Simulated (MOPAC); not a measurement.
**PM7 (COSMO dmf) run of InHBrOF (SMILES [OH][In]([F])[Br])**

We compute a geometry optimisation of InHBrOF. 

The results are computed with MOPAC 23.2.5.

7 further runs of the same task are left out: 7 set aside as unsound or not needed.

## (1) The molecule

InHBrOF: 5 atoms, total charge 0, spin state singlet. SMILES: `[OH][In]([F])[Br]`. The shape is that of a PBE0-D4/def2-TZVP optimisation. This is one conformer, not always the lowest. The run starts from this shape.

Bond lengths: O1–In2 1.959 Å, In2–F3 1.929 Å, In2–Br4 2.434 Å, O1–H5 0.962 Å. Angles: O1–In2–F3 115.7°, O1–In2–Br4 126.0°, F3–In2–Br4 118.3°, In2–O1–H5 112.2°.

## (2) A geometry optimisation at PM7 (COSMO dmf)

File input.mop:

```
PM7 BFGS GNORM=1 EPS=37.2 CYCLES=200 THREADS=1 AUX(PRECISION=6)
BrFHInO charge 0

O 0.417800 1 1.465500 1 0.331000 1
In 0.132800 1 -0.453700 1 0.060700 1
F 1.415000 1 -1.618000 1 0.909300 1
Br -1.666700 1 -1.464900 1 -1.229500 1
H -0.249000 1 1.997400 1 -0.113000 1
```

Launch:

```bash
$ mopac input.mop
```

input.out:

```text
MOPAC v23.2.5
PM7 CALCULATION RESULTS

 *  PM7        - The PM7 Hamiltonian to be used
 *  EPS=37.2   - USE COSMO IMPLICIT SOLVATION MODEL
 *  BFGS       - USE THE BFGS GEOMETRY OPTIMIZER
 *  THREADS=1  - MULTI-THREADING NOT USED
 *  CYCLES=    - DO A MAXIMUM OF 200 STEPS
 *  GNORM      - EXIT WHEN GRADIENT NORM DROPS BELOW 1.000
 *  AUX        - OUTPUT AUXILIARY INFORMATION
PM7 BFGS GNORM=1 EPS=37.2 CYCLES=200 THREADS=1 AUX(PRECISION=6)
 BrFHInO charge 0

   ATOM   CHEMICAL          X               Y               Z
  NUMBER   SYMBOL      (ANGSTROMS)     (ANGSTROMS)     (ANGSTROMS)

     1       O          0.41780000  *   1.46550000  *   0.33100000  *
     2      In          0.13280000  *  -0.45370000  *   0.06070000  *
     3       F          1.41500000  *  -1.61800000  *   0.90930000  *
     4      Br         -1.66670000  *  -1.46490000  *  -1.22950000  *
     5       H         -0.24900000  *   1.99740000  *  -0.11300000  *

          CARTESIAN COORDINATES

    NO.       ATOM           X           Y           Z

     1         O          0.4178      1.4655      0.3310
     2        In          0.1328     -0.4537      0.0607
     3         F          1.4150     -1.6180      0.9093
     4        Br         -1.6667     -1.4649     -1.2295
     5         H         -0.2490      1.9974     -0.1130

           Empirical Formula: H O In F Br  =     5 atoms

      MOLECULAR POINT GROUP   :   Cs

      RHF CALCULATION, NO. OF DOUBLY OCCUPIED LEVELS = 12

          Geometry optimization using BFGS
 CYCLE:     1 TIME:   0.012 TIME LEFT:  2.00D  GRAD.:    14.179 HEAT: -131.1793
 CYCLE:     2 TIME:   0.012 TIME LEFT:  2.00D  GRAD.:     8.034 HEAT: -131.4893
 CYCLE:     3 TIME:   0.012 TIME LEFT:  2.00D  GRAD.:     8.672 HEAT: -131.6754
 CYCLE:     4 TIME:   0.008 TIME LEFT:  2.00D  GRAD.:     4.370 HEAT: -131.7142
 CYCLE:     5 TIME:   0.012 TIME LEFT:  2.00D  GRAD.:     3.575 HEAT: -131.7787
 CYCLE:     6 TIME:   0.012 TIME LEFT:  2.00D  GRAD.:     1.404 HEAT: -131.8024
 CYCLE:     7 TIME:   0.008 TIME LEFT:  2.00D  GRAD.:     1.366 HEAT: -131.8136
 CYCLE:     8 TIME:   0.008 TIME LEFT:  2.00D  GRAD.:     1.800 HEAT: -131.8167
 CYCLE:     9 TIME:   0.012 TIME LEFT:  2.00D  GRAD.:     1.818 HEAT: -131.8180
 CYCLE:    10 TIME:   0.016 TIME LEFT:  2.00D  GRAD.:     1.741 HEAT: -131.8203
 CYCLE:    11 TIME:   0.012 TIME LEFT:  2.00D  GRAD.:     1.643 HEAT: -131.8220

                    NO POINT LOWER IN ENERGY THAN THE STARTING POINT
                    COULD BE FOUND IN THE LINE MINIMIZATION
 CYCLE:    12 TIME:   0.039 TIME LEFT:  2.00D  GRAD.:     1.643 HEAT: -131.8220
 CYCLE:    13 TIME:   0.020 TIME LEFT:  2.00D  GRAD.:     1.567 HEAT: -131.8222
 CYCLE:    14 TIME:   0.012 TIME LEFT:  2.00D  GRAD.:     1.508 HEAT: -131.8224
 CYCLE:    15 TIME:   0.012 TIME LEFT:  2.00D  GRAD.:     1.436 HEAT: -131.8228

                    NO POINT LOWER IN ENERGY THAN THE STARTING POINT
                    COULD BE FOUND IN THE LINE MINIMIZATION
 CYCLE:    16 TIME:   0.047 TIME LEFT:  2.00D  GRAD.:     1.420 HEAT: -131.8228

                    NO POINT LOWER IN ENERGY THAN THE STARTING POINT
                    COULD BE FOUND IN THE LINE MINIMIZATION

                    SINCE COS WAS JUST RESET,THE SEARCH IS BEING ENDED

 -------------------------------------------------------------------------------
 PM7 BFGS GNORM=1 EPS=37.2 CYCLES=200 THREADS=1 AUX(PRECISION=6)
 BrFHInO charge 0

     THE LINE MINIMIZATION FAILED TWICE IN A ROW.   TAKE CARE!
     SCF FIELD WAS ACHIEVED

                              PM7 CALCULATION

          FINAL HEAT OF FORMATION =       -131.82284 KCAL/MOL =    -551.54675 KJ/MOL
          VAN DER WAALS AREA      =        120.72 SQUARE ANGSTROMS

          DIELECTRIC ENERGY       =         -0.77696 EV
          COSMO AREA              =        120.72 SQUARE ANGSTROMS
          COSMO VOLUME            =        105.00 CUBIC ANGSTROMS

          GRADIENT NORM           =          1.41509          =       0.63285 PER ATOM
          IONIZATION POTENTIAL    =         10.599493 EV
          HOMO LUMO ENERGIES (EV) =        -10.599 -0.954
          NO. OF FILLED LEVELS    =         12
          MOLECULAR WEIGHT        =        230.7297         POINT GROUP:  Cs

          MOLECULAR DIMENSIONS (Angstroms)

            Atom       Atom       Distance
            H     5    F     3     4.25246
            O     1   Br     4     3.61885
            H     5   In     2     0.00667

          SCF CALCULATIONS        =         56

          WALL-CLOCK TIME         =      0.320 SECONDS
          COMPUTATION TIME        =      0.297 SECONDS

   ATOM   CHEMICAL          X               Y               Z
  NUMBER   SYMBOL      (ANGSTROMS)     (ANGSTROMS)     (ANGSTROMS)

     1       O          0.36915150  *   1.48904922  *   0.29705380  *
     2      In          0.15540238  *  -0.49389510  *   0.07097832  *
     3       F          1.41002597  *  -1.68698306  *   0.91263848  *
     4      Br         -1.66342444  *  -1.49413868  *  -1.23595996  *
     5       H         -0.23163657  *   2.10415160  *  -0.09515992  *

                             CARTESIAN COORDINATES

   1    O        0.369151499     1.489049219     0.297053804
   2   In        0.155402381    -0.493895097     0.070978321
   3    F        1.410025969    -1.686983060     0.912638478
   4   Br       -1.663424445    -1.494138680    -1.235959960
   5    H       -0.231636572     2.104151602    -0.095159917

           Empirical Formula: H O In F Br  =     5 atoms

      MOLECULAR POINT GROUP   :   Cs

                  EIGENVALUES
 -37.77102 -27.20984 -25.46475 -16.42353 -14.53789 -14.48950 -14.41922 -12.76448
 -12.17090 -12.01398 -10.65006 -10.59949  -0.95422  -0.60733   0.24150   1.71827
   6.50683 258.02087 258.21259 258.28429 258.92137 258.92350

              NET ATOMIC CHARGES AND DIPOLE CONTRIBUTIONS

  ATOM NO.   TYPE          CHARGE      No. of ELECS.   s-Pop       p-Pop       d-Pop
    1          O          -0.841625        6.8416     1.78244     5.05919
    2         In           1.123873        1.8761     0.44879     1.42734
    3          F          -0.515496        7.5155     1.96173     5.55376
    4         Br          -0.152397        7.1524     1.93253     5.21877     0.00109
    5          H           0.385646        0.6144     0.61435
 DIPOLE           X         Y         Z       TOTAL
 POINT-CHG.    -3.356     0.483    -2.349     4.125
 HYBRID         0.975     0.731     0.690     1.401
 SUM           -2.381     1.214    -1.659     3.146

          ATOMIC ORBITAL ELECTRON POPULATIONS

     Atom    s        px        py        pz      x^2-y^2     xz        z^2       yz        xy
    1  O   1.78244   1.72205   1.50227   1.83486
    2 In   0.44879   0.50811   0.57999   0.33924
    3  F   1.96173   1.81387   1.84156   1.89834
    4 Br   1.93253   1.59696   1.86062   1.76119   0.00022   0.00033   0.00014   0.00015   0.00026
    5  H   0.61435

 *                    *
 * JOB ENDED NORMALLY *
 *                    *

 TOTAL JOB TIME:             0.32 SECONDS

 == MOPAC DONE ==
```

Run time: 0.34 s. Hardware: 1 thread of Arm Neoverse N1, shared host.

The path in brief:

```tsv
step	energy from the first frame kept (eV)	largest force (eV/Å)
0	0.0000	0.3908
1	-0.0134	0.1991
2	-0.0215	0.2164
3	-0.0232	0.1287
4	-0.0260	0.1091
5	-0.0270	0.0358
6	-0.0275	0.0342
7	-0.0276	0.0439
8	-0.0277	0.0452
9	-0.0278	0.0443
10	-0.0279	0.0436
11	-0.0279	0.0436
12	-0.0279	0.0408
13	-0.0279	0.0383
14	-0.0279	0.0362
15	-0.0279	0.0362
```

After the run. Bond lengths: O1–In2 2.007 Å, In2–F3 1.925 Å, In2–Br4 2.453 Å, O1–H5 0.945 Å. Angles: O1–In2–F3 119.6°, O1–In2–Br4 122.8°, F3–In2–Br4 117.6°, In2–O1–H5 121.9°.

## (3) Outcome

Level: PM7 (COSMO dmf).

| quantity | value |
| --- | --- |
| dipole moment | 3.15 D |
| HOMO energy | -10.60 eV |
| LUMO energy | -0.95 eV |
| HOMO–LUMO gap | 9.64 eV |
| heat of formation | -131.8 kcal/mol |

**Reading.** At the final geometry: Bond lengths: O1–In2 2.007 Å, In2–F3 1.925 Å, In2–Br4 2.453 Å, O1–H5 0.945 Å. Angles: O1–In2–F3 119.6°, O1–In2–Br4 122.8°, F3–In2–Br4 117.6°, In2–O1–H5 121.9°. The optimisation stopped short of its gradient threshold. 
